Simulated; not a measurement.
**BaHf3O2: one candidate of a structure search**

Where does this trial cell of BaHf3O2 go when cell and atoms are let free?

Method: DFT PBE, scalar-relativistic, plane waves, PAW.

## (1) Starting point

It takes space group P6/mmm (No. 191, hexagonal). Conventional cell: a = 4.386 Å, b = 4.386 Å, c = 7.764 Å, α = 90.00°, β = 90.00°, γ = 120.00°. Ba (site symmetry 6/mmm) has 2 O at 2.47 Å and 6 Hf at 2.53 Å as nearest neighbours. Hf (site symmetry -6m2) is surrounded by 3 Ba at 2.53 Å and 3 Hf at 2.53 Å. Around Hf (site symmetry 6/mmm) lie 2 O at 1.41 Å. Around O (site symmetry 6mm) lie 1 Hf at 1.41 Å.

As a file:

```xyz
6
Lattice="4.3855 0.0000 0.0000 -2.1928 3.7980 0.0000 0.0000 0.0000 7.7644" Properties=species:S:1:pos:R:3 pbc="T T T"
Ba    0.0000    0.0000    3.8822
Hf    0.0000    2.5320    3.8822
Hf    2.1928    1.2660    3.8822
Hf    0.0000    0.0000    0.0000
O     0.0000    0.0000    6.3566
O     0.0000    0.0000    1.4078
```

A structure generator made this guess: random cell by space group and Wyckoff sites (P6/mmm, No. 191). Its size is a rough estimate.

## (2) The guess as it stands, on a coarse mesh

File input.yaml:

```yaml
crystal:
  lattice:
    - [4.38553942, 0.0, 0.0]
    - [-2.19276971, 3.79798855, 0.0]
    - [0.0, 0.0, 7.76437994]
  atoms:
    - { symbol: Ba, position: [0.0, 0.0, 0.5] }
    - { symbol: Hf, position: [0.33333333, 0.66666667, 0.5] }
    - { symbol: Hf, position: [0.66666667, 0.33333333, 0.5] }
    - { symbol: Hf, position: [0.0, 0.0, 0.0] }
    - { symbol: O, position: [0.0, 0.0, 0.81868464] }
    - { symbol: O, position: [0.0, 0.0, 0.18131536] }
basis:
  ecutwfc: 420
kpoints:
  mp_grid: { grid: [6, 6, 2] }
hamiltonian:
  xc: pbe
scf:
  occupations: { method: gaussian, width: 0.1 }
  lower_state_search: "off"
output:
  forces: true
  stress: true
  eigenvalues: true
```

Launch:

```
$ dft run input.yaml --threads 1 --pin off --max-ram 2560MiB --backend cpu --events-out ev --progress --plain --runs-dir out
```

Standard output, cut to the lines that bear on the results:

```text
[...]
SCF converged after 11 iterations
Free energy (F): -54219.029298 eV
[...]
E sigma→0 (E₀):  -54219.010088 eV
Entropy (-TS):   -0.038420 eV (-6.403 meV/atom)
Fermi energy:    13.611610 eV
[...]
--- Forces (eV/Å), atoms counted from 1 ---
  atom   1  Ba    -0.00000000     0.00000000     0.00000000
  atom   2  Hf     0.00000000     0.00000000     0.00000000
  atom   3  Hf    -0.00000000     0.00000000     0.00000000
  atom   4  Hf     0.00000000    -0.00000000     0.00000000
  atom   5  O      0.00000000     0.00000000   -32.99447759
  atom   6  O     -0.00000000     0.00000000    32.99447759
[...]
--- Stress (GPa, compression-positive) ---
       42.927622       0.000000       0.000000
       -0.000000      42.927622       0.000000
        0.000000       0.000000     130.851146
  P = ⅓ Tr σ = 72.2355 GPa (722.355 kbar)
--- Band table (eV; the first three rows and the last of 14) ---
[...]
```

Run time: 11 s. Hardware: 1 thread of AMD EPYC 7R43 (Zen 3), shared host; peak memory 0.47 GiB.

The probe gives pressure 72.2 GPa, largest force 32.99 eV/Å, gap on this mesh none (metal). A guess like this is first relaxed loosely on the coarse mesh.

## (3) A loose first relaxation

input.yaml, as its differences from that of step 2:

```diff
@@ -25 +25,6 @@
   eigenvalues: true
+relax:
+  adjacent_minimum: "off"
+  f_tol: 0.04
+  max_steps: 70
+  cell: { stress_tol: 0.4 }
```

Launch:

```
$ dft run input.yaml --threads 1 --pin off --max-ram 2560MiB --backend cpu --events-out ev --progress --plain --runs-dir out
```

Standard output:

```text
Warning: RAYON_NUM_THREADS=1 ignored (pool sized by the plan → 1); use --threads N
Engine: dft, x86_64-unknown-linux-gnu
Pseudopotentials: kind: paw
Pseudopotential: Ba, paw, valence charge 10, recommended cutoff 420 eV (normal), Ba.paw
Pseudopotential: Hf, paw, valence charge 26, recommended cutoff 420 eV (normal), Hf.paw
Pseudopotential: O, paw, valence charge 6, recommended cutoff 420 eV (normal), O.paw
Functional definition: PBE
  parameter kappa = 0.804
  parameter beta = 0.06672455060314922
  exchange = pbe_x(kappa = kappa, mu = beta*pi^2/3)
  correlation = pbe_c(beta = beta)
Crystal: 6 atoms, lattice volume = 129.325 Å³
Basis set: ecut = 420 eV, 2539 PW (Γ), exchange–correlation on 60×60×108 points (8 copies of the dense FFT grid, shifted against one another)
Bands: 60, of which v1, the nominal top of the filled ones, is band 50 counted from 1 (49 counted from 0)
Symmetry: 24 space group operations
Space group: P6/mmm (ITA 191), of the structure as read, at distance tolerance 5.1e-5 Å
k-points: 14 of 72
Non-local potential: Ba, projectors of the file, l = 0: 3, l = 1: 2, l = 2: 2, l = 3: 2
Non-local potential: Hf, projectors of the file, l = 0: 3, l = 1: 2, l = 2: 2, l = 3: 3
Non-local potential: O, projectors of the file, l = 0: 2, l = 1: 2, l = 2: 1
PAW form: soft (Blöchl's): semilocal exchange-correlation on the pseudo side does not see the compensation charge
PAW one-centre angular grid: Ba, 194 points (default); XC on 64 Gauss nodes
PAW one-centre angular grid: Hf, 590 points (default); XC on 64 Gauss nodes
PAW one-centre angular grid: O, 110 points (default); XC on 64 Gauss nodes
Initial density: superposition of atomic densities (neutral atoms: chi_scale 0, normalization atom), corrected by the library's trained network
Initial wavefunctions: pseudopotential atomic-orbital guess
Functional: x = pbe(κ = 0.804, μ = 0.2195149727645171), c = pbe(β = 0.06672455060314922)
SCF iter   1: F=—  HF=-54220.314166 eV  |F-HF|=—  |Δ(HF+E_count)|=         —  Δρ=6.55e-2  dr2=1.08e1  ethr=1.77e-3  ⟨swp⟩=7.0  Hψ=3676  notcnv=0
preconditioner: auto → LDOS  [metal: Δε(μ)=0.042 eV  Ē_g=16.015 eV  σ=0.100 eV  W_gap=0.23  n_scr=36 (ndim 8)  ℏωp=31.3 eV  f_vac=0.199  D(μ)=6.56/eV (n_scr^D=66)  β→1.0]
SCF iter   2: F=—  HF=-54219.487305 eV  |F-HF|=—  |Δ(HF+E_count)|=   8.27e-1  Δρ=3.76e-2  dr2=4.16e0  ethr=1.77e-3  ⟨swp⟩=4.1  Hψ=1858  notcnv=0  defer=47
SCF iter   3: F=—  HF=-54219.280987 eV  |F-HF|=—  |Δ(HF+E_count)|=   2.06e-1  Δρ=1.73e-2  dr2=2.85e-1  ethr=1.77e-3  ⟨swp⟩=3.7  Hψ=1831  notcnv=0  defer=39
SCF iter   4: F=—  HF=-54219.048396 eV  |F-HF|=—  |Δ(HF+E_count)|=   2.33e-1  Δρ=8.27e-3  dr2=7.88e-2  ethr=2.85e-4  ⟨swp⟩=3.0  Hψ=2063  notcnv=0  defer=41
SCF iter   5: F=—  HF=-54219.033560 eV  |F-HF|=—  |Δ(HF+E_count)|=   1.48e-2  Δρ=3.84e-3  dr2=1.97e-2  ethr=7.88e-5  ⟨swp⟩=2.0  Hψ=1505  notcnv=0  defer=41
SCF iter   6: F=—  HF=-54219.030029 eV  |F-HF|=—  |Δ(HF+E_count)|=   3.53e-3  Δρ=1.24e-3  dr2=3.89e-3  ethr=1.97e-5  ⟨swp⟩=2.0  Hψ=1391  notcnv=0  defer=41
SCF iter   7: F=—  HF=-54219.029265 eV  |F-HF|=—  |Δ(HF+E_count)|=   7.64e-4  Δρ=4.17e-4  dr2=2.72e-4  ethr=3.89e-6  ⟨swp⟩=2.6  Hψ=1647  notcnv=0  defer=41
SCF iter   8: F=—  HF=-54219.029246 eV  |F-HF|=—  |Δ(HF+E_count)|=   1.89e-5  Δρ=1.68e-4  dr2=3.96e-5  ethr=2.72e-7  ⟨swp⟩=2.0  Hψ=1288  notcnv=0  defer=41
SCF iter   9: F=—  HF=-54219.029298 eV  |F-HF|=—  |Δ(HF+E_count)|=   5.24e-5  Δρ=7.52e-5  dr2=1.24e-5  ethr=3.96e-8  ⟨swp⟩=2.1  Hψ=1477  notcnv=0  defer=41
SCF iter  10: F=—  HF=-54219.029298 eV  |F-HF|=—  |Δ(HF+E_count)|=   7.34e-8  Δρ=2.18e-5  dr2=7.22e-7  ethr=1.24e-8  ⟨swp⟩=2.0  Hψ=916  notcnv=0  defer=41
SCF iter  11: F=-54219.029298 eV  HF=-54219.029298 eV  |F-HF|=6.20e-8  |Δ(HF+E_count)|=   5.00e-8  Δρ=7.02e-6  dr2=5.03e-8  ethr=1.00e-10  ⟨swp⟩=12.1  Hψ=4860  notcnv=0
SCF 1 converged in 11 iterations: F = -54219.029298 eV  dr2 = 5.03e-8
relax step   1: F+E_penalty+E_count = -54219.02929812 eV  Δ(F+E_penalty+E_count) = +0.000e0 eV  max|allowed force component| = 3.299e1 eV/Å  Δτ_max = 0.0000 Å  P = +72.235 GPa  Ω = 129.325 Å³  (11 SCF iters, dr2 threshold 1.00e-7 eV, accepted)
[... from here on, the SCF cycles and remarks between the steps are left out ...]
relax step   2: F+E_penalty+E_count = -54232.18519248 eV  Δ(F+E_penalty+E_count) = -1.316e1 eV  max|allowed force component| = 1.742e1 eV/Å  Δτ_max = 0.1403 Å  P = +38.980 GPa  Ω = 147.735 Å³  energy of the carried Pulay correction = -6.804e-2 eV  (14 SCF iters, dr2 threshold 6.00e-7 eV, accepted)
relax step   3: F+E_penalty+E_count = -54238.47885433 eV  Δ(F+E_penalty+E_count) = -6.294e0 eV  max|allowed force component| = 2.185e0 eV/Å  Δτ_max = 0.1737 Å  P = +14.580 GPa  Ω = 166.924 Å³  energy of the carried Pulay correction = -1.300e-1 eV  (12 SCF iters, dr2 threshold 6.00e-7 eV, accepted)
relax step   4: F+E_penalty+E_count = -54239.62717613 eV  Δ(F+E_penalty+E_count) = -1.148e0 eV  max|allowed force component| = 9.184e-1 eV/Å  Δτ_max = 0.0088 Å  P = +4.838 GPa  Ω = 187.593 Å³  energy of the carried Pulay correction = -1.886e-1 eV  (13 SCF iters, dr2 threshold 6.00e-7 eV, accepted)
relax step   5: F+E_penalty+E_count = -54239.79422002 eV  Δ(F+E_penalty+E_count) = -1.670e-1 eV  max|allowed force component| = 1.098e-1 eV/Å  Δτ_max = 0.0091 Å  P = -0.066 GPa  Ω = 200.041 Å³  energy of the carried Pulay correction = -2.204e-1 eV  (11 SCF iters, dr2 threshold 6.00e-7 eV, accepted)
relax step   6: F+E_penalty+E_count = -54239.79573117 eV  Δ(F+E_penalty+E_count) = -1.511e-3 eV  max|allowed force component| = 2.043e-2 eV/Å  Δτ_max = 0.0041 Å  P = +0.000 GPa  Ω = 199.811 Å³  energy of the carried Pulay correction = -2.198e-1 eV  (5 SCF iters, dr2 threshold 6.00e-7 eV, accepted)
relax step   7: F+E_penalty+E_count = -54240.54606537 eV  Δ(F+E_penalty+E_count) = -7.503e-1 eV  max|allowed force component| = 1.222e-1 eV/Å  Δτ_max = 0.0000 Å  P = +3.955 GPa  Ω = 199.811 Å³  stress off target by 4.62e0 GPa  SCF on the basis re-selected at this cell (its energy is not comparable with the rows above)  (10 SCF iters)
relax step   8: F+E_penalty+E_count = -54240.81513508 eV  Δ(F+E_penalty+E_count) = -2.691e-1 eV  max|allowed force component| = 3.527e-2 eV/Å  Δτ_max = 0.0099 Å  P = +1.932 GPa  Ω = 213.952 Å³  energy of the carried Pulay correction = -1.439e-2 eV  (10 SCF iters, dr2 threshold 6.00e-7 eV, accepted)
relax step   9: F+E_penalty+E_count = -54240.89584546 eV  Δ(F+E_penalty+E_count) = -8.071e-2 eV  max|allowed force component| = 1.922e-2 eV/Å  Δτ_max = 0.0048 Å  P = -0.017 GPa  Ω = 232.712 Å³  energy of the carried Pulay correction = -4.360e-2 eV  (11 SCF iters, dr2 threshold 6.00e-7 eV, accepted)
relax step  10: F+E_penalty+E_count = -54240.90288725 eV  Δ(F+E_penalty+E_count) = -7.042e-3 eV  max|allowed force component| = 2.874e-4 eV/Å  Δτ_max = 0.0040 Å  P = +0.034 GPa  Ω = 231.111 Å³  energy of the carried Pulay correction = -4.080e-2 eV  (7 SCF iters, dr2 threshold 6.00e-7 eV, accepted)
relax step  11: F+E_penalty+E_count = -54240.95910737 eV  Δ(F+E_penalty+E_count) = -5.622e-2 eV  max|allowed force component| = 1.020e-2 eV/Å  Δτ_max = 0.0000 Å  P = +0.202 GPa  Ω = 231.111 Å³  stress off target by 2.25e-1 GPa  SCF on the basis re-selected at this cell (its energy is not comparable with the rows above)  (8 SCF iters)
basis re-selected at this cell: Δ(F+E_penalty+E_count) = -5.622e-2 eV, ΔP = +0.168 GPa vs the last step (what re-selecting the basis moved, of the pressure what is left beyond the Pulay correction that the steps carried, after the strain that the cell walked since its last selection, with what the two solves' SCF thresholds leave and, on support functions, any second-order correction that the steps lacked; it is no measure of the basis error at this ecutwfc). The dense FFT grid was sized anew with the basis: this SCF ran on 40×40×60 points, the steps before it on 36×36×60, so part of this shift can come from that change (see relax.cell in the input reference). This SCF's stress stands 2.25e-1 GPa from its target on what of the cell is left free (relax.cell.stress_tol is 4.00e-1 GPa) and its largest allowed force component is 1.02e-2 eV/Å (relax.f_tol is 4.00e-2 eV/Å): within both
SCF converged after 8 iterations
Free energy (F): -54240.959107 eV
Harris-Foulkes:  -54240.959107 eV  (|F-HF|=8.88e-10)
Internal energy: -54240.901609 eV  (E = F + TS)
E sigma→0 (E₀):  -54240.930358 eV
Entropy (-TS):   -0.057499 eV (-9.583 meV/atom)
Fermi energy:    6.106232 eV
--- Per-component energies (eV) ---
  E_band       = -1108.160135
  E_kinetic    = 1783.355129
  E_local      = -27349.591053  (includes V_loc(G=0)·N_el)
  E_nonlocal   = -3578.060744
  E_hartree    = 12493.756422
  E_xc         = -1208.884939
  E_vxc        = -1112.696105  (∫ρ·V_xc dr)
  E_paw        = -26324.045428  (= ΣΔE_a)
  E_vpaw       = 4161.318640  (= ΣTr[D̂ρ^β])
  E_aug_tail   = 0.004784  (compensation charges beyond the density's cutoff)
  E_ewald      = -10057.435781
  E_smearing   = -0.057499  (= −TS)
  E_closure    = 0.000000  (closes the sum)
  Σ components = -54240.959107   (vs F -54240.959107, Δ=0.00e0)
--- Forces (eV/Å), atoms counted from 1 ---
  atom   1  Ba    -0.00000000    -0.00000000     0.00000000
  atom   2  Hf     0.00000000     0.00000000     0.00000000
  atom   3  Hf     0.00000000    -0.00000000    -0.00000000
  atom   4  Hf    -0.00000000     0.00000000     0.00000000
  atom   5  O     -0.00000000    -0.00000000     0.01019941
  atom   6  O      0.00000000     0.00000000    -0.01019941
  max |Σ_I F_I| component: 4.63e-18 eV/Å
--- Stress (GPa, compression-positive) ---
        0.225124       0.000000      -0.000000
       -0.000000       0.225124      -0.000000
       -0.000000      -0.000000       0.155537
  P = ⅓ Tr σ = 0.2019 GPa (2.019 kbar)
--- Band table (eV; the first three rows and the last of 14) ---
  k-point 0: bands = ["-56.8544", "-56.6547", "-56.6283", "-25.7498", "-25.7498", "-25.6090", "-25.5528", "-25.2650", "-25.2650", "-25.2378", "-25.0163", "-25.0163", "-20.6744", "-11.2140", "-10.6092", "-7.0284", "-7.0283", "-6.7387", "-6.7177", "-6.7170", "-6.7170", "-6.7122", "-6.7122", "-6.7012", "-6.7012", "-6.6086", "-6.6086", "-6.6028", "-6.6028", "-6.5287", "-6.5277", "-6.5248", "-6.5248", "-6.4912", "-6.4907", "-6.4890", "-6.3938", "-6.3938", "-5.2005", "1.6723", "2.0955", "2.8850", "2.8850", "3.9044", "3.9044", "4.8972", "5.1443", "6.1563", "6.1563", "6.1846", "6.1846", "6.6614", "7.1924", "7.1924", "7.2004", "7.5310", "7.5310", "7.6301", "7.9432", "7.9432"]
[... 3 lines left out ...]
--- Relaxed structure (9 steps of the walk, 9 accepted, 2 SCFs on fresh bases) ---
  F+E_penalty+E_count = -54240.95910737 eV   max|allowed force component| = 1.020e-2 eV/Å   (the final SCF, on the basis selected at the relaxed cell)
  cell:  # Å, volume = 231.1110 Å³
    - [5.529411324774838, 4.45387223031476e-34, -1.8372222950566892e-33]
    - [-2.764705662387419, 4.788610675228377, -6.724700323898977e-34]
    - [-3.25271091223232e-33, -3.2527109122323196e-33, 8.728352580221593]
  atoms:
    - { symbol: Ba, position: [-7.049020395213124e-34, 1.0405952228571432e-34, 0.5] }
    - { symbol: Hf, position: [0.33333333333333337, 0.6666666666666667, 0.5] }
    - { symbol: Hf, position: [0.6666666666666667, 0.33333333333333337, 0.5] }
    - { symbol: Hf, position: [-6.887406351389752e-36, 4.1729453099347366e-35, 1.8016451563138101e-84] }
    - { symbol: O, position: [2.4388490574855085e-36, 8.536050152980428e-34, 0.7800999929691588] }
    - { symbol: O, position: [-2.1905602137298314e-35, -9.370639214967373e-34, 0.21990000703084134] }
```

It took 1.9 min on 1 thread of AMD EPYC 7R43 (Zen 3), shared host; peak memory 0.61 GiB.

Step by step:

```
step  energy from step 1 (eV/cell)  largest force component (eV/Å)  pressure (GPa)  volume (Å³)
   1                        0.0000                         32.9945           72.24       129.33
   2                      -13.1559                         17.4162           38.98       147.73
   3                      -19.4496                          2.1853           14.58       166.92
   4                      -20.5979                          0.9184            4.84       187.59
   5                      -20.7649                          0.1098           -0.07       200.04
   6                      -20.7664                          0.0204            0.00       199.81
   7                      -21.5168                          0.1222            3.96       199.81
   8                      -21.7858                          0.0353            1.93       213.95
   9                      -21.8665                          0.0192           -0.02       232.71
  10                      -21.8736                          0.0003            0.03       231.11
  11                      -21.9298                          0.0102            0.20       231.11
```

Step 1 is the start. Steps 7, 11 each repeat the geometry before them on a plane-wave basis chosen anew, so the energy can jump there without any move.

|  | before | after | change |
| --- | --- | --- | --- |
| a (Å) | 4.386 | 5.529 | +26.1 % |
| b (Å) | 4.386 | 5.529 | +26.1 % |
| c (Å) | 7.764 | 8.728 | +12.4 % |
| volume (Å³/atom) | 21.55 | 38.52 | +78.7 % |
| shortest distance (Å) | 1.408 | 1.919 | +36.3 % |
| space group (0.01 Å) | P6/mmm | P6/mmm | same |

Forces and stress were held to the start's 24 operations: a distortion of lower symmetry was not tested.

[end of part 1 of 2]
